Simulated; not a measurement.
# C2HCuFN2: the cost of one run

The runs use an electronic-structure code; RKS PBE-D4/def2-SVP.

## (1) Starting geometry

SMILES `FC1N=C=N1`, 6 atoms, charge 0, spin multiplicity 1.

Atoms are counted from 1 here; the program's logs count them from 0.

Bond lengths: F1–C2 1.337 Å, C2–N3 1.455 Å, C2–N5 1.455 Å, C2–H6 1.105 Å, N3–C4 1.395 Å, C4–N5 1.395 Å. Angles: F1–C2–N3 117.8°, F1–C2–N5 117.8°, F1–C2–H6 111.1°, N3–C2–N5 70.7°, N3–C2–H6 117.1°, N5–C2–H6 117.1°, C2–N3–C4 95.2°, N3–C4–N5 74.2°, C2–N5–C4 95.2°.

Geometry (Å):

```mol
C2HFN2
  3D, bonds by distance, orders not assigned

  6  6  0  0  0  0  0  0  0  0999 V2000
   -1.5911    0.4212   -0.5557 F   0  0
   -0.4114    0.2778    0.0568 C   0  0
    0.1084   -1.0709    0.2223 N   0  0
    1.4507   -0.7013    0.1302 C   0  0
    0.7705    0.1133   -0.7755 N   0  0
   -0.3272    0.9598    0.9219 H   0  0
  1  2  8  0
  2  3  8  0
  2  5  8  0
  2  6  8  0
  3  4  8  0
  4  5  8  0
M  END
```

This geometry comes from a loose relaxation at PBE in a small basis, which is not shown.

## (4) The grid

The probe is moved over the plane through the molecule's long axis and the normal of its main plane (x and y are the axes of that plane, centred on the molecule).

The axes are (1) x of the probe's Cu atom: 11 values from −5.25 Å; (2) z of the probe's Cu atom: 9 values from −4.20 Å.

Nothing else is relaxed (molecule and probe rigid). Energies count from molecule and probe far apart, each relaxed in its own basis (no counterpoise correction). Points are written as (first, second).

The probe Cu+ moves over a plane: the plane through the molecule's long axis and the normal of its main plane. The molecule is turned into the frame of its main axes, as the inputs below show.

(The set-up runs are not shown.)

## (5) Point (2.10 Å, −4.20 Å)

input.yaml reads:

```yaml
crystal:
  periodic: [false, false, false]
  atoms:
    - { symbol: F, position_ang: [1.800128, 5.1e-05, 0.132177] }
    - { symbol: C, position_ang: [0.579471, -1.2e-05, -0.413269] }
    - { symbol: "N", position_ang: [-0.437397, -0.84173, 0.198889] }
    - { symbol: C, position_ang: [-1.504657, -2.1e-05, -0.116673] }
    - { symbol: "N", position_ang: [-0.437545, 0.841713, 0.198876] }
    - { symbol: H, position_ang: [0.637394, 6.5e-05, -1.516447] }
    - { symbol: Cu, position_ang: [2.1, 0.0, -4.2] }
total_charge: 1
basis:
  gaussian: { orbitals: def2-SVP }
hamiltonian:
  xc: pbe
  dispersion: d4
output:
  forces: true
```

Command:

```
> dft run input.yaml --threads 1 --pin off --max-ram 2560MiB --backend cpu --events-out ev --progress --plain --runs-dir out
```

Q: Estimate wall time and peak memory on 1 thread of Arm Neoverse V2, shared host.

About 7.1 s, with a peak of 0.14 GiB.
